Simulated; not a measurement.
# InCo3Sn2: band edges up the ladder, part 2 of 2

Aim: the gap, band edges and levels at named points of InCo3Sn2.

DFT PBEsol, scalar-relativistic, plane waves, PAW.

### Step 4. Levels with PBEsol

File input.yaml:

```yaml
crystal:
  lattice:
    - [2.6118312762, -4.5238244712, 0.0]
    - [-5.2236625524, 0.0, 0.0]
    - [0.0, 0.0, -8.360964027]
  atoms:
    - { symbol: Co, position: [0.5003135148, 0.0006270296, 0.5025969546] }
    - { symbol: Co, position: [0.4991041295, -0.001791741, -0.0026202134] }
    - { symbol: Co, position: [0.5003135148, 0.4996864852, 0.5025969546] }
    - { symbol: Co, position: [0.4991041295, 0.5008958705, -0.0026202134] }
    - { symbol: Co, position: [-0.0006270296, 0.4996864852, 0.5025969546] }
    - { symbol: Co, position: [0.001791741, 0.5008958705, -0.0026202134] }
    - { symbol: In, position: [0.6666666667, 0.3333333333, 0.2502393682] }
    - { symbol: Sn, position: [0.6666666667, 0.3333333333, 0.749520516] }
    - { symbol: Sn, position: [0.3333333333, 0.6666666667, 0.2521818519] }
    - { symbol: Sn, position: [0.3333333333, 0.6666666667, 0.7482442734] }
    - { symbol: In, position: [0.0, 0.0, 0.4977227626] }
    - { symbol: Sn, position: [0.0, 0.0, 0.0021610043] }
basis:
  ecutwfc: 420
kpoints:
  mp_grid: { grid: [9, 9, 4] }
  band_path:
    path: [[0.0, 0.0, 0.0], [0.33333333, 0.33333333, -0.5]]
    npoints: 1
hamiltonian:
  xc: pbesol
scf:
  occupations: { method: gaussian, width: 0.1 }
  n_extra_bands: 9
output:
  forces: true
  stress: true
  eigenvalues: true
  write_density: true
  write_potential: true
  elf: true
  volumetric_format: npy
```

Started as:

```sh
$ dft run input.yaml --threads 4 --pin off --max-ram 10240MiB --backend cpu --events-out ev --progress --plain --runs-dir out
```

Output, cut to the lines that bear on the results:

```text
Warning: RAYON_NUM_THREADS=4 ignored (pool sized by the plan → 4); use --threads N
scf.n_extra_bands = 9 over 92 filled bands (N_el = 184.0): the run solves 101 bands
[...]
Pseudopotentials: kind: paw
Pseudopotential: Co, paw, valence charge 17, recommended cutoff 420 eV (normal), Co.paw
Pseudopotential: In, paw, valence charge 13, recommended cutoff 420 eV (normal), In.paw
Pseudopotential: Sn, paw, valence charge 14, recommended cutoff 420 eV (normal), Sn.paw
Functional definition: PBEsol
[...]
Crystal: 12 atoms, lattice volume = 197.577 Å³
Basis set: ecut = 420 eV, 3861 PW (Γ), exchange–correlation on 72×72×120 points (8 copies of the dense FFT grid, shifted against one another)
Bands: 101, of which v1, the nominal top of the filled ones, is band 92 counted from 1 (91 counted from 0)
Symmetry: 6 space group operations
Space group: P3m1 (ITA 156), of the structure as read, at distance tolerance 5.8e-5 Å
[...]
NSCF: frozen V_eff on 2 k-points
SCF converged after 10 iterations
Free energy (F): -65408.879061 eV
[...]
E sigma→0 (E₀):  -65408.840684 eV
Entropy (-TS):   -0.076753 eV (-6.396 meV/atom)
Fermi energy:    14.711957 eV
[...]
--- Forces (eV/Å), atoms counted from 1 ---
  atom   1  Co    -0.00206983    -0.00119502     0.00063784
  atom   2  Co     0.00029559     0.00017066     0.00068188
  atom   3  Co     0.00206983    -0.00119502     0.00063784
  atom   4  Co    -0.00029559     0.00017066     0.00068188
  atom   5  Co     0.00000000     0.00239003     0.00063784
  atom   6  Co     0.00000000    -0.00034132     0.00068188
  atom   7  In    -0.00000000    -0.00000000    -0.00111839
  atom   8  Sn    -0.00000000    -0.00000000    -0.00039104
[...]
--- Stress (GPa, compression-positive) ---
       -0.005784       0.000000       0.000000
        0.000000      -0.005784       0.000000
        0.000000       0.000000       0.000793
  P = ⅓ Tr σ = -0.0036 GPa (-0.036 kbar)
--- Band table (eV; the first three rows and the last of 43) ---
[...]
```

Wall time 49 s (4 threads of Intel Xeon at 2.70GHz, shared host); peak memory 1.1 GiB.

Levels at named points, in eV from the top of the last band filled by count:

| point | band 90 | band 91 | band 92 | band 93 | band 94 | band 95 |
| --- | --- | --- | --- | --- | --- | --- |
| Γ | -0.50 | -0.45 | -0.45 | -0.42 | -0.42 | 0.42 |
| top* | -0.23 | -0.06 | 0.00 | 0.01 | 0.02 | 0.33 |

* Points where the relaxation's level has its edges, typed into the path; another level's edges can lie beside them.

### Step 5. All levels side by side

| level | k mesh | gap (eV) | least direct gap (eV) | top at | bottom at | CPU time (s) |
| --- | --- | --- | --- | --- | --- | --- |
| PBEsol | 9×9×4 | 0.00 | 0.00 | (0.33, 0.33, -0.50) | Γ | 180 |

Gaps are by band count over the mesh and the named points; a gap of 0 means that the bands overlap or touch.

### Step 6. Outcome

This closing draws on all 2 parts. Changes of volume or cell count from the first structure of part 1.

```
                                                               quantity                                                                       value
                                                           relaxed cell  a = 5.224 Å, b = 5.224 Å, c = 8.361 Å, α = 90.00°, β = 90.00°, γ = 120.00°
                                                   space group (0.01 Å)                                                              P3m1 (No. 156)
                                                                 volume                                                               16.46 Å³/atom
formation energy (elements from runs with the same settings, not shown)                                                               -0.08 eV/atom
                                                            gap, PBEsol                                                                     0.00 eV
```

**Reading.** Relaxation lowered the volume by 1.8 %. At PBEsol the bands touch or overlap. The final runs have no spin polarisation, so no magnetic state was tried and one may lie lower.
